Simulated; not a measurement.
**KCdBr2: from a guess to a relaxed structure**

The task: take a trial cell of KCdBr2 to zero force and stress.

Computed with an electronic-structure code (DFT PBE, scalar-relativistic, plane waves, PAW, unless a step's input says otherwise).

## (1) The structure to begin with

It takes space group P-3m1 (No. 164, trigonal). Conventional cell: a = 4.020 Å, b = 4.020 Å, c = 6.660 Å, α = 90.00°, β = 90.00°, γ = 120.00°. K (site symmetry -3m) is surrounded by 6 Br at 2.92 Å and 2 Cd at 3.33 Å. Cd (site symmetry -3m) has 6 Br at 2.79 Å in its first shell of neighbours. Br (site symmetry 3m) has 3 Cd at 2.79 Å and 3 K at 2.92 Å in its first shell of neighbours.

Coordinates:

```cif
data_structure
_symmetry_space_group_name_H-M 'P 1'
_symmetry_Int_Tables_number 1
_cell_length_a 4.0195
_cell_length_b 4.0195
_cell_length_c 6.6597
_cell_angle_alpha 90.000
_cell_angle_beta 90.000
_cell_angle_gamma 120.000
_cell_volume 93.18
loop_
_atom_site_label
_atom_site_type_symbol
_atom_site_fract_x
_atom_site_fract_y
_atom_site_fract_z
_atom_site_occupancy
K1 K 0.00000 0.00000 0.50000 1
Cd1 Cd 0.00000 0.00000 0.00000 1
Br1 Br 0.66667 0.33333 0.76711 1
Br2 Br 0.33333 0.66667 0.23289 1
```

A structure generator made this guess: K between sheets of the NiBr2 type, stage 1 (P-3m1, No. 164). Its size is a rough estimate.

## (2) Probe: one point on a coarse mesh

File input.yaml:

```yaml
crystal:
  lattice:
    - [4.01951031, 0.0, 0.0]
    - [-2.00975516, 3.48099804, 0.0]
    - [0.0, 0.0, 6.65968957]
  atoms:
    - { symbol: K, position: [0.0, 0.0, 0.5] }
    - { symbol: Cd, position: [0.0, 0.0, 0.0] }
    - { symbol: Br, position: [0.66666667, 0.33333333, 0.76710625] }
    - { symbol: Br, position: [0.33333333, 0.66666667, 0.23289375] }
basis:
  ecutwfc: 420
kpoints:
  mp_grid: { grid: [6, 6, 4] }
hamiltonian:
  xc: pbe
scf:
  occupations: { method: gaussian, width: 0.1 }
  lower_state_search: "off"
output:
  forces: true
  stress: true
  eigenvalues: true
```

Command:

```sh
dft run input.yaml --threads 1 --pin off --max-ram 2560MiB --backend cpu --events-out ev --progress --plain --runs-dir out
```

Standard output, shortened:

```text
Warning: RAYON_NUM_THREADS=1 ignored (pool sized by the plan → 1); use --threads N
[...]
Pseudopotentials: kind: paw
Pseudopotential: K, paw, valence charge 9, recommended cutoff 420 eV (normal), K.paw
Pseudopotential: Cd, paw, valence charge 20, recommended cutoff 420 eV (normal), Cd.paw
Pseudopotential: Br, paw, valence charge 7, recommended cutoff 420 eV (normal), Br.paw
Functional definition: PBE
[...]
Crystal: 4 atoms, lattice volume = 93.182 Å³
Basis set: ecut = 420 eV, 1811 PW (Γ), exchange–correlation on 54×54×90 points (8 copies of the dense FFT grid, shifted against one another)
Bands: 26, of which v1, the nominal top of the filled ones, is band 22 counted from 1 (21 counted from 0)
Symmetry: 12 space group operations
Space group: P-3m1 (ITA 164), of the structure as read, at distance tolerance 4.5e-5 Å
k-points: 24 of 144
[...]
SCF iter   1: F=—  HF=-15360.600046 eV  |F-HF|=—  |Δ(HF+E_count)|=         —  Δρ=2.04e-3  dr2=1.22e-2  ethr=1.77e-3  ⟨swp⟩=6.9  Hψ=2868  notcnv=0
[...]
SCF iter   8: F=-15360.598615 eV  HF=-15360.598615 eV  |F-HF|=1.44e-8  |Δ(HF+E_count)|=   3.08e-7  Δρ=6.83e-6  dr2=9.64e-8  ethr=2.33e-10  ⟨swp⟩=4.8  Hψ=3117  notcnv=0
[...]
SCF converged after 8 iterations
Free energy (F): -15360.598615 eV
[...]
E sigma→0 (E₀):  -15360.587757 eV
Entropy (-TS):   -0.021716 eV (-5.429 meV/atom)
Fermi energy:    10.462397 eV
[...]
--- Forces (eV/Å), atoms counted from 1 ---
  atom   1  K     -0.00000000    -0.00000000     0.00000000
  atom   2  Cd     0.00000000     0.00000000     0.00000000
  atom   3  Br     0.00000000    -0.00000000    -0.26204822
  atom   4  Br    -0.00000000     0.00000000     0.26204822
[...]
--- Stress (GPa, compression-positive) ---
       17.362668      -0.000000       0.000000
       -0.000000      17.362668      -0.000000
        0.000000      -0.000000      18.507860
  P = ⅓ Tr σ = 17.7444 GPa (177.444 kbar)
--- Band table (eV; the first three rows and the last of 24) ---
  k-point 0: bands = ["-93.3102", "-54.4049", "-54.3760", "-54.3760", "-21.0748", "-7.3592", "-7.2708", "-4.5616", "-4.5616", "-4.2744", "0.3459", "0.3459", "0.4379", "0.6932", "0.6932", "3.0131", "5.8046", "5.8046", "5.8637", "5.9273", "5.9273", "9.3221", "11.8133", "13.5374", "14.5975", [...]
[...]
```

Run time: 7.2 s. Hardware: 1 thread of Intel Xeon at 2.50GHz (Skylake/Cascade Lake), shared host; peak memory 0.39 GiB.

Read-out: pressure 17.7 GPa, largest force 0.26 eV/Å, gap on this mesh none (metal). A cheap, loose relaxation comes first.

## (3) Rough relaxation on the coarse mesh

input.yaml, as its differences from that of step 2:

```diff
@@ -23 +23,6 @@
   eigenvalues: true
+relax:
+  adjacent_minimum: "off"
+  f_tol: 0.04
+  max_steps: 70
+  cell: { stress_tol: 0.4 }
```

Command:

```sh
dft run input.yaml --threads 1 --pin off --max-ram 2560MiB --backend cpu --events-out ev --progress --plain --runs-dir out
```

Standard output:

```text
Warning: RAYON_NUM_THREADS=1 ignored (pool sized by the plan → 1); use --threads N
Engine: dft, x86_64-unknown-linux-gnu
[... 5 set-up lines as earlier in the session ...]
  parameter kappa = 0.804
  parameter beta = 0.06672455060314922
  exchange = pbe_x(kappa = kappa, mu = beta*pi^2/3)
  correlation = pbe_c(beta = beta)
Crystal: 4 atoms, lattice volume = 93.182 Å³
Basis set: ecut = 420 eV, 1811 PW (Γ), exchange–correlation on 54×54×90 points (8 copies of the dense FFT grid, shifted against one another)
Bands: 26, of which v1, the nominal top of the filled ones, is band 22 counted from 1 (21 counted from 0)
[... 2 set-up lines as earlier in the session ...]
k-points: 24 of 144
Non-local potential: K, projectors of the file, l = 0: 3, l = 1: 2, l = 2: 2
Non-local potential: Cd, projectors of the file, l = 0: 3, l = 1: 2, l = 2: 2, l = 3: 1
Non-local potential: Br, projectors of the file, l = 0: 2, l = 1: 2, l = 2: 2
PAW form: soft (Blöchl's): semilocal exchange-correlation on the pseudo side does not see the compensation charge
PAW one-centre angular grid: K, 110 points (default); XC on 64 Gauss nodes
PAW one-centre angular grid: Cd, 590 points (default); XC on 64 Gauss nodes
PAW one-centre angular grid: Br, 110 points (default); XC on 64 Gauss nodes
Initial density: superposition of atomic densities (neutral atoms: chi_scale 0, normalization atom), corrected by the library's trained network
Initial wavefunctions: pseudopotential atomic-orbital guess
Functional: x = pbe(κ = 0.804, μ = 0.2195149727645171), c = pbe(β = 0.06672455060314922)
SCF iter   1: F=—  HF=-15360.600046 eV  |F-HF|=—  |Δ(HF+E_count)|=         —  Δρ=2.04e-3  dr2=1.22e-2  ethr=1.77e-3  ⟨swp⟩=6.9  Hψ=2868  notcnv=0
preconditioner: auto → LDOS  [metal: Δε(μ)=0.016 eV  Ē_g=12.777 eV  σ=0.100 eV  W_gap=0.09  n_scr=22 (ndim 8)  ℏωp=22.1 eV  f_vac=0.028  D(μ)=4.29/eV (n_scr^D=36)  β→1.0]
SCF iter   2: F=—  HF=-15360.599818 eV  |F-HF|=—  |Δ(HF+E_count)|=   2.28e-4  Δρ=1.29e-3  dr2=5.96e-3  ethr=2.84e-5  ⟨swp⟩=2.0  Hψ=1212  notcnv=0
SCF iter   3: F=—  HF=-15360.599377 eV  |F-HF|=—  |Δ(HF+E_count)|=   4.42e-4  Δρ=1.26e-3  dr2=2.31e-3  ethr=1.39e-5  ⟨swp⟩=2.8  Hψ=980  notcnv=0
SCF iter   4: F=—  HF=-15360.598748 eV  |F-HF|=—  |Δ(HF+E_count)|=   6.28e-4  Δρ=6.81e-4  dr2=6.18e-4  ethr=5.36e-6  ⟨swp⟩=2.4  Hψ=1024  notcnv=0
SCF iter   5: F=—  HF=-15360.598633 eV  |F-HF|=—  |Δ(HF+E_count)|=   1.16e-4  Δρ=3.52e-4  dr2=2.02e-4  ethr=1.44e-6  ⟨swp⟩=2.2  Hψ=1116  notcnv=0
SCF iter   6: F=—  HF=-15360.598581 eV  |F-HF|=—  |Δ(HF+E_count)|=   5.19e-5  Δρ=1.07e-4  dr2=1.08e-5  ethr=4.70e-7  ⟨swp⟩=2.0  Hψ=903  notcnv=0
SCF iter   7: F=—  HF=-15360.598615 eV  |F-HF|=—  |Δ(HF+E_count)|=   3.38e-5  Δρ=2.60e-5  dr2=8.44e-7  ethr=2.52e-8  ⟨swp⟩=2.0  Hψ=1024  notcnv=0
SCF iter   8: F=-15360.598615 eV  HF=-15360.598615 eV  |F-HF|=1.44e-8  |Δ(HF+E_count)|=   3.08e-7  Δρ=6.83e-6  dr2=9.64e-8  ethr=2.33e-10  ⟨swp⟩=4.8  Hψ=3105  notcnv=0
SCF 1 converged in 8 iterations: F = -15360.598615 eV  dr2 = 9.64e-8
relax step   1: F+E_penalty+E_count = -15360.59861489 eV  Δ(F+E_penalty+E_count) = +0.000e0 eV  max|allowed force component| = 2.620e-1 eV/Å  Δτ_max = 0.0000 Å  P = +17.744 GPa  Ω = 93.182 Å³  (8 SCF iters, dr2 threshold 1.00e-7 eV, accepted)
Crystal: 4 atoms, lattice volume = 107.270 Å³
Basis set: ecut = 420 eV, 2081 PW (Γ), exchange–correlation on 54×54×90 points (8 copies of the dense FFT grid, shifted against one another)
Initial density: handed on by an earlier stage of this run
Initial wavefunctions: those handed on with the density
iter 1 solved again at ethr=2.83e-4 eV; its pass at ethr=3.10e-3 eV (dr2=1.22e-1 eV) is discarded
SCF iter   1: F=—  HF=-15361.757413 eV  |F-HF|=—  |Δ(HF+E_count)|=         —  Δρ=4.93e-3  dr2=1.22e-1  ethr=2.83e-4  ⟨swp⟩=1.1  Hψ=3740  notcnv=0
preconditioner: auto → LDOS  [metal: Δε(μ)=0.036 eV  Ē_g=12.355 eV  σ=0.100 eV  W_gap=0.20  n_scr=22 (ndim 8)  ℏωp=20.6 eV  f_vac=0.046  D(μ)=4.45/eV (n_scr^D=36)  β→1.0]
SCF iter   2: F=—  HF=-15361.724417 eV  |F-HF|=—  |Δ(HF+E_count)|=   3.30e-2  Δρ=4.82e-3  dr2=2.60e-2  ethr=2.83e-4  ⟨swp⟩=2.3  Hψ=1092  notcnv=0
SCF iter   3: F=—  HF=-15361.720115 eV  |F-HF|=—  |Δ(HF+E_count)|=   4.30e-3  Δρ=1.83e-3  dr2=5.72e-3  ethr=6.04e-5  ⟨swp⟩=2.0  Hψ=1168  notcnv=0
SCF iter   4: F=—  HF=-15361.718961 eV  |F-HF|=—  |Δ(HF+E_count)|=   1.15e-3  Δρ=7.65e-4  dr2=1.36e-3  ethr=1.33e-5  ⟨swp⟩=2.0  Hψ=1144  notcnv=0
SCF iter   5: F=—  HF=-15361.718677 eV  |F-HF|=—  |Δ(HF+E_count)|=   2.84e-4  Δρ=1.98e-4  dr2=1.52e-4  ethr=3.16e-6  ⟨swp⟩=2.0  Hψ=900  notcnv=0
SCF iter   6: F=—  HF=-15361.718691 eV  |F-HF|=—  |Δ(HF+E_count)|=   1.37e-5  Δρ=1.40e-4  dr2=6.92e-5  ethr=3.53e-7  ⟨swp⟩=2.6  Hψ=978  notcnv=0
SCF iter   7: F=—  HF=-15361.718675 eV  |F-HF|=—  |Δ(HF+E_count)|=   1.58e-5  Δρ=7.57e-5  dr2=1.51e-5  ethr=1.61e-7  ⟨swp⟩=2.5  Hψ=876  notcnv=0
SCF iter   8: F=-15361.718671 eV  HF=-15361.718671 eV  |F-HF|=1.36e-7  |Δ(HF+E_count)|=   3.88e-6  Δρ=1.69e-5  dr2=3.08e-7  ethr=9.30e-10  ⟨swp⟩=5.6  Hψ=3269  notcnv=0
SCF 2 converged in 8 iterations: F = -15361.718671 eV  dr2 = 3.08e-7
relax step   2: F+E_penalty+E_count = -15361.71867143 eV  Δ(F+E_penalty+E_count) = -1.120e0 eV  max|allowed force component| = 3.340e-2 eV/Å  Δτ_max = 0.0184 Å  P = +8.527 GPa  Ω = 107.270 Å³  energy of the carried Pulay correction = -2.060e-3 eV  (8 SCF iters, dr2 threshold 4.00e-7 eV, accepted)
Crystal: 4 atoms, lattice volume = 121.545 Å³
Basis set: ecut = 420 eV, 2407 PW (Γ), exchange–correlation on 54×54×90 points (8 copies of the dense FFT grid, shifted against one another)
iter 1 solved again at ethr=1.48e-4 eV; its pass at ethr=3.10e-3 eV (dr2=6.35e-2 eV) is discarded
SCF iter   1: F=—  HF=-15362.246522 eV  |F-HF|=—  |Δ(HF+E_count)|=         —  Δρ=3.69e-3  dr2=6.35e-2  ethr=1.48e-4  ⟨swp⟩=1.8  Hψ=3684  notcnv=0
preconditioner: auto → LDOS  [metal: Δε(μ)=0.017 eV  Ē_g=12.057 eV  σ=0.100 eV  W_gap=0.09  n_scr=22 (ndim 8)  ℏωp=19.3 eV  f_vac=0.079  D(μ)=4.60/eV (n_scr^D=36)  β→1.0]
SCF iter   2: F=—  HF=-15362.225464 eV  |F-HF|=—  |Δ(HF+E_count)|=   2.11e-2  Δρ=3.65e-3  dr2=1.46e-2  ethr=1.48e-4  ⟨swp⟩=2.1  Hψ=1122  notcnv=0
SCF iter   3: F=—  HF=-15362.223986 eV  |F-HF|=—  |Δ(HF+E_count)|=   1.48e-3  Δρ=1.76e-3  dr2=4.21e-3  ethr=3.39e-5  ⟨swp⟩=2.0  Hψ=1242  notcnv=0
SCF iter   4: F=—  HF=-15362.222857 eV  |F-HF|=—  |Δ(HF+E_count)|=   1.13e-3  Δρ=5.50e-4  dr2=6.89e-4  ethr=9.78e-6  ⟨swp⟩=2.8  Hψ=1234  notcnv=0
SCF iter   5: F=—  HF=-15362.222743 eV  |F-HF|=—  |Δ(HF+E_count)|=   1.14e-4  Δρ=2.98e-4  dr2=3.23e-4  ethr=1.60e-6  ⟨swp⟩=2.0  Hψ=797  notcnv=0
SCF iter   6: F=—  HF=-15362.222719 eV  |F-HF|=—  |Δ(HF+E_count)|=   2.47e-5  Δρ=1.64e-4  dr2=1.02e-4  ethr=7.51e-7  ⟨swp⟩=1.8  Hψ=706  notcnv=0
SCF iter   7: F=—  HF=-15362.222690 eV  |F-HF|=—  |Δ(HF+E_count)|=   2.90e-5  Δρ=5.54e-5  dr2=1.04e-5  ethr=2.37e-7  ⟨swp⟩=2.8  Hψ=1020  notcnv=0
SCF iter   8: F=-15362.222688 eV  HF=-15362.222687 eV  |F-HF|=1.60e-7  |Δ(HF+E_count)|=   2.25e-6  Δρ=1.11e-5  dr2=1.86e-7  ethr=9.30e-10  ⟨swp⟩=5.1  Hψ=3362  notcnv=0
SCF 3 converged in 8 iterations: F = -15362.222688 eV  dr2 = 1.86e-7
relax step   3: F+E_penalty+E_count = -15362.22268763 eV  Δ(F+E_penalty+E_count) = -5.040e-1 eV  max|allowed force component| = 1.810e-3 eV/Å  Δτ_max = 0.0107 Å  P = +3.277 GPa  Ω = 121.545 Å³  energy of the carried Pulay correction = -3.875e-3 eV  (8 SCF iters, dr2 threshold 4.00e-7 eV, accepted)
[... 13 lines left out ...]
relax step   4: F+E_penalty+E_count = -15362.35233722 eV  Δ(F+E_penalty+E_count) = -1.296e-1 eV  max|allowed force component| = 5.436e-3 eV/Å  Δτ_max = 0.0120 Å  P = +0.656 GPa  Ω = 132.562 Å³  energy of the carried Pulay correction = -5.121e-3 eV  (8 SCF iters, dr2 threshold 4.00e-7 eV, accepted)
[... 12 lines left out ...]
relax step   5: F+E_penalty+E_count = -15362.35881415 eV  Δ(F+E_penalty+E_count) = -6.477e-3 eV  max|allowed force component| = 3.805e-3 eV/Å  Δτ_max = 0.0053 Å  P = +0.041 GPa  Ω = 135.674 Å³  energy of the carried Pulay correction = -5.452e-3 eV  (7 SCF iters, dr2 threshold 4.00e-7 eV, accepted)
[... 13 lines left out ...]
relax step   6: F+E_penalty+E_count = -15362.39225224 eV  Δ(F+E_penalty+E_count) = -3.344e-2 eV  max|allowed force component| = 4.545e-3 eV/Å  Δτ_max = 0.0000 Å  P = +0.596 GPa  Ω = 135.674 Å³  stress off target by 6.05e-1 GPa  SCF on the basis re-selected at this cell (its energy is not comparable with the rows above)  (8 SCF iters)
[... 13 lines left out ...]
relax step   7: F+E_penalty+E_count = -15362.39942091 eV  Δ(F+E_penalty+E_count) = -7.169e-3 eV  max|allowed force component| = 1.734e-3 eV/Å  Δτ_max = 0.0061 Å  P = +0.176 GPa  Ω = 138.797 Å³  energy of the carried Pulay correction = -3.123e-4 eV  (7 SCF iters, dr2 threshold 4.00e-7 eV, accepted)
iter 1 solved again at ethr=1.97e-7 eV; its pass at ethr=3.10e-3 eV (dr2=8.48e-5 eV) is discarded
SCF iter   1: F=—  HF=-15362.399693 eV  |F-HF|=—  |Δ(HF+E_count)|=         —  Δρ=3.15e-5  dr2=5.81e-7  ethr=1.97e-7  ⟨swp⟩=4.0  Hψ=4817  notcnv=0
preconditioner: auto → LDOS  [metal: Δε(μ)=0.012 eV  Ē_g=11.855 eV  σ=0.100 eV  W_gap=0.07  n_scr=22 (ndim 8)  ℏωp=18.1 eV  f_vac=0.110  D(μ)=5.02/eV (n_scr^D=36)  β→1.0]
SCF iter   2: F=—  HF=-15362.399723 eV  |F-HF|=—  |Δ(HF+E_count)|=   2.96e-5  Δρ=1.77e-5  dr2=2.78e-7  ethr=1.35e-9  ⟨swp⟩=2.5  Hψ=1191  notcnv=0
SCF iter   3: F=—  HF=-15362.399723 eV  |F-HF|=—  |Δ(HF+E_count)|=   8.41e-8  Δρ=6.50e-6  dr2=8.83e-8  ethr=6.46e-10  ⟨swp⟩=2.0  Hψ=1145  notcnv=0
SCF iter   4: F=—  HF=-15362.399723 eV  |F-HF|=—  |Δ(HF+E_count)|=   9.61e-9  Δρ=2.69e-6  dr2=3.82e-8  ethr=2.05e-10  ⟨swp⟩=2.0  Hψ=751  notcnv=0
SCF iter   5: F=—  HF=-15362.399723 eV  |F-HF|=—  |Δ(HF+E_count)|=   4.36e-9  Δρ=2.36e-6  dr2=1.57e-8  ethr=8.89e-11  ⟨swp⟩=2.0  Hψ=753  notcnv=0
SCF iter   6: F=-15362.399723 eV  HF=-15362.399723 eV  |F-HF|=1.34e-9  |Δ(HF+E_count)|=   5.14e-9  Δρ=8.03e-7  dr2=2.29e-9  ethr=5.95e-12  ⟨swp⟩=3.6  Hψ=2515  notcnv=0
SCF 8 converged in 6 iterations: F = -15362.399723 eV  dr2 = 2.29e-9
relax step   8: F+E_penalty+E_count = -15362.39972286 eV  Δ(F+E_penalty+E_count) = -3.019e-4 eV  max|allowed force component| = 1.588e-3 eV/Å  Δτ_max = 0.0000 Å  P = +0.175 GPa  Ω = 138.797 Å³  stress off target by 1.78e-1 GPa  SCF on the basis re-selected at this cell (its energy is not comparable with the rows above)  (6 SCF iters)
basis re-selected at this cell: Δ(F+E_penalty+E_count) = -3.019e-4 eV, ΔP = -0.001 GPa vs the last step (what re-selecting the basis moved, of the pressure what is left beyond the Pulay correction that the steps carried, after the strain that the cell walked since its last selection, with what the two solves' SCF thresholds leave and, on support functions, any second-order correction that the steps lacked; it is no measure of the basis error at this ecutwfc). This SCF's stress stands 1.78e-1 GPa from its target on what of the cell is left free (relax.cell.stress_tol is 4.00e-1 GPa) and its largest allowed force component is 1.59e-3 eV/Å (relax.f_tol is 4.00e-2 eV/Å): within both
SCF converged after 6 iterations
Free energy (F): -15362.399723 eV
Harris-Foulkes:  -15362.399723 eV  (|F-HF|=1.34e-9)
Internal energy: -15362.374609 eV  (E = F + TS)
E sigma→0 (E₀):  -15362.387166 eV
Entropy (-TS):   -0.025114 eV (-6.278 meV/atom)
Fermi energy:    4.915116 eV
--- Per-component energies (eV) ---
  E_band       = -712.861972
  E_kinetic    = 1025.108862
  E_local      = -5704.768005  (includes V_loc(G=0)·N_el)
  E_nonlocal   = 186.685145
  E_hartree    = 2483.054478
  E_xc         = -839.474246
  E_vxc        = -591.618231  (∫ρ·V_xc dr)
  E_paw        = -9359.479906  (= ΣΔE_a)
  E_vpaw       = -594.381002  (= ΣTr[D̂ρ^β])
  E_aug_tail   = 0.000010  (compensation charges beyond the density's cutoff)
  E_ewald      = -3153.500947
  E_smearing   = -0.025114  (= −TS)
  E_closure    = 0.000000  (closes the sum)
  Σ components = -15362.399723   (vs F -15362.399723, Δ=0.00e0)
--- Forces (eV/Å), atoms counted from 1 ---
  atom   1  K      0.00000000     0.00000000     0.00000000
  atom   2  Cd    -0.00000000     0.00000000     0.00000000
  atom   3  Br    -0.00000000    -0.00000000     0.00158807
  atom   4  Br     0.00000000     0.00000000    -0.00158807
  max |Σ_I F_I| component: 9.25e-18 eV/Å
--- Stress (GPa, compression-positive) ---
        0.177555      -0.000000       0.000000
       -0.000000       0.177555      -0.000000
        0.000000      -0.000000       0.169102
  P = ⅓ Tr σ = 0.1747 GPa (1.747 kbar)
--- Band table (eV; the first three rows and the last of 24) ---
  k-point 0: bands = ["-97.6582", "-58.7385", "-58.7191", "-58.7191", "-25.8921", "-10.4735", "-10.4717", "-9.3695", "-9.3695", "-9.2386", "-3.6094", "-3.6094", "-3.6005", "-3.5315", "-3.5315", "0.0989", "1.8747", "1.8747", "1.8766", "1.8766", "1.8939", "3.8564", "7.1888", "8.6047", "9.7083", "9.7083"]
  k-point 1: bands = ["-97.6582", "-58.7385", "-58.7191", "-58.7191", "-25.8921", "-10.5413", "-10.3980", "-9.3695", "-9.3695", "-9.2460", "-3.6090", "-3.6090", "-3.5967", "-3.5314", "-3.5314", "0.2017", "1.6077", "1.7945", "1.7945", "1.9572", "1.9572", "4.1978", "6.8886", "8.6649", "9.4046", "9.4046"]
  k-point 2: bands = ["-97.6582", "-58.7385", "-58.7191", "-58.7191", "-25.8921", "-10.5684", "-10.3649", "-9.3695", "-9.3695", "-9.2536", "-3.6086", "-3.6086", "-3.5930", "-3.5313", "-3.5313", "0.3405", "1.3248", "1.7611", "1.7611", "1.9912", "1.9912", "4.5458", "6.5616", "8.7238", "9.2294", "9.2294"]
  k-point 23: bands = ["-97.6582", "-58.7385", "-58.7191", "-58.7191", "-25.8873", "-10.3823", "-10.3823", "-9.3960", "-9.3520", "-9.3520", "-3.5731", "-3.5731", "-3.5514", "-3.5148", "-3.5148", "0.3103", "0.9218", "0.9218", "1.0372", "1.7720", "1.7720", "5.2264", "8.4485", "8.4485", "8.9612", "9.9487"]
--- Relaxed structure (6 steps of the walk, 6 accepted, 2 SCFs on fresh bases) ---
  F+E_penalty+E_count = -15362.39972286 eV   max|allowed force component| = 1.588e-3 eV/Å   (the final SCF, on the basis selected at the relaxed cell)
  cell:  # Å, volume = 138.7970 Å³
    - [4.58122742681817, 3.2901681139282754e-9, 2.1301280785154522e-17]
    - [-2.290613716258454, 3.9674593304934667, -4.260256151731432e-17]
    - [3.5292835866212764e-17, -6.11289846606954e-17, 7.636351233652099]
  atoms:
    - { symbol: K, position: [1.7801464386318223e-33, -1.5407439555097887e-33, 0.49999999999999994] }
    - { symbol: Cd, position: [1.1479011374432526e-33, 1.4638588001220063e-34, 7.1996795651153075e-34] }
    - { symbol: Br, position: [0.6666666666666667, 0.3333333333333333, 0.7694640093469586] }
    - { symbol: Br, position: [0.33333333333333326, 0.6666666666666665, 0.23053599065304115] }
```

Run time: 73 s. Hardware: 1 thread of Intel Xeon at 2.50GHz (Skylake/Cascade Lake), shared host; peak memory 0.45 GiB.

Relaxation path:

```csv
step,E - E(step 1) (eV/cell),largest force component (eV/Å),pressure (GPa),volume (Å³)
1,0.0000,0.2620,17.74,93.18
2,-1.1201,0.0334,8.53,107.27
3,-1.6241,0.0018,3.28,121.54
4,-1.7537,0.0054,0.66,132.56
5,-1.7602,0.0038,0.04,135.67
6,-1.7936,0.0045,0.60,135.67
7,-1.8008,0.0017,0.18,138.80
8,-1.8011,0.0016,0.17,138.80
```

Step 1 is the start. Steps 6, 8 each repeat the geometry before them on a plane-wave basis chosen anew, so the energy can jump there without any move.

|  | before | after | change |
| --- | --- | --- | --- |
| a (Å) | 4.020 | 4.581 | +14.0 % |
| b (Å) | 4.020 | 4.581 | +14.0 % |
| c (Å) | 6.660 | 7.636 | +14.7 % |
| volume (Å³/atom) | 23.30 | 34.70 | +49.0 % |
| shortest distance (Å) | 2.791 | 3.177 | +13.8 % |
| space group (0.01 Å) | P-3m1 | P-3m1 | same |

Forces and stress were held to the start's 12 operations: a distortion of lower symmetry was not tested.

(Continued in part 2 of 2.)
